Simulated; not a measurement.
# GaF (SMILES [F][Ga]): BHLYP/def2-TZVPPD

What is the electronic atomisation energy of GaF at BHLYP/def2-TZVPPD? 

The results are computed with an electronic-structure code.

30 further runs of the same task are left out: 30 set aside as unsound or not needed.

### Step 1. Starting point

The species is GaF (2 atoms), meant as a singlet with charge 0. SMILES: `[F][Ga]`. Geometry: relaxed at PBE0-D4/def2-TZVP.

Bond lengths: F1–Ga2 1.787 Å.

### Step 2. A single-point energy at BHLYP/def2-TZVPPD

molecule.yaml

```yaml
crystal:
  periodic: [false, false, false]
  atoms:
    - symbol: F
      position_ang: [0.000000, -0.000000, 0.006300]
    - symbol: Ga
      position_ang: [-0.000000, 0.000000, 1.792850]
basis:
  gaussian: {orbitals: def2-TZVPPD.json}
hamiltonian: {xc: {name: BHLYP}}
accuracy: high
output: {orbitals: {seedname: orbitals}}
```

The basis set def2-TZVPPD is read from a file made from the Basis Set Exchange's data (not shown).

Launch:

```sh
$ dft run molecule.yaml --threads 1 --pin off --max-ram 3480MiB --events-out events.jsonl --progress --plain --runs-dir runs
```

The log of the run:

```text
Warning: RAYON_NUM_THREADS=1 ignored (pool sized by the plan → 1); use --threads N
Functional definition: BHLYP
  name "BHLYP"
  parameter a = 0.5
  exchange = (1 - a)*b88_x + a*exact_x
  correlation = lyp_c
1230 factors; integrals over basis functions are off by at most 4.6e-9 eV
mean field evaluation 1: about -55093.2098 eV, gradient 4.1e1 eV
mean field evaluation 2: about -55088.0441 eV, gradient 7.3e1 eV
mean field evaluation 4: about -55095.9178 eV, gradient 1.4e0 eV
mean field evaluation 8: about -55095.9742 eV, gradient 5.2e-2 eV
mean field evaluation 16: about -55095.9742 eV, gradient 2.5e-6 eV
mean field -55095.97420473 eV, -2024.7397066311 hartree, gradient 7.2e-9 eV, S^2 0.000000; 0 other end points of the search recorded, 0 dependent functions left out
reference -55095.97422340 eV, -2024.7397073173 hartree; 20, 20 occupied and 74, 74 virtual orbitals, 1230 factors
Total energy: -55095.97422340 eV, -2024.7397073173 hartree
```

It took 3.9 s on 1 thread of Arm Neoverse V2, shared host; peak memory 0.2 GiB.

### Step 3. The F atom, same level

job.yaml

```yaml
crystal:
  periodic: [false, false, false]
  atoms:
    - symbol: F
      position_ang: [0.000000, 0.000000, 0.000000]
basis:
  gaussian:
    orbitals: def2-TZVPPD.json
magnetization:
  spin_polarized: true
  initial_magnetization: 1
hamiltonian:
  xc: {name: BHLYP}
accuracy: high
```

The basis set def2-TZVPPD is read from a file made from the Basis Set Exchange's data (not shown).

Run the same way, it converges to -99.74526 Eh (log not shown).

### Step 4. The Ga atom

input.yaml

```yaml
crystal:
  periodic: [false, false, false]
  atoms:
    - {symbol: Ga, position_ang: [0.000000, 0.000000, 0.000000]}
basis:
  gaussian:
    orbitals: def2-TZVPPD.json
magnetization:
  spin_polarized: true
  initial_magnetization: 1
hamiltonian:
  xc: {name: BHLYP}
accuracy: high
```

The basis set def2-TZVPPD is read from a file made from the Basis Set Exchange's data (not shown).

Run the same way, it converges to -1924.78621 Eh (log not shown).

### Step 5. What came out

Level: BHLYP/def2-TZVPPD.

```
                     quantity           value
       molecule: total energy  -2024.73971 Eh
        molecule: HOMO energy        -8.83 eV
        molecule: LUMO energy        -0.75 eV
      molecule: HOMO–LUMO gap         8.09 eV
         F atom: total energy    -99.74526 Eh
                 F atom: ⟨S²⟩           0.752
        Ga atom: total energy  -1924.78621 Eh
                Ga atom: ⟨S²⟩           0.754
electronic atomisation energy        5.666 eV
```

Taking the molecule apart into free atoms costs 5.67 eV (547 kJ/mol), before zero-point energy and without spin-orbit coupling.
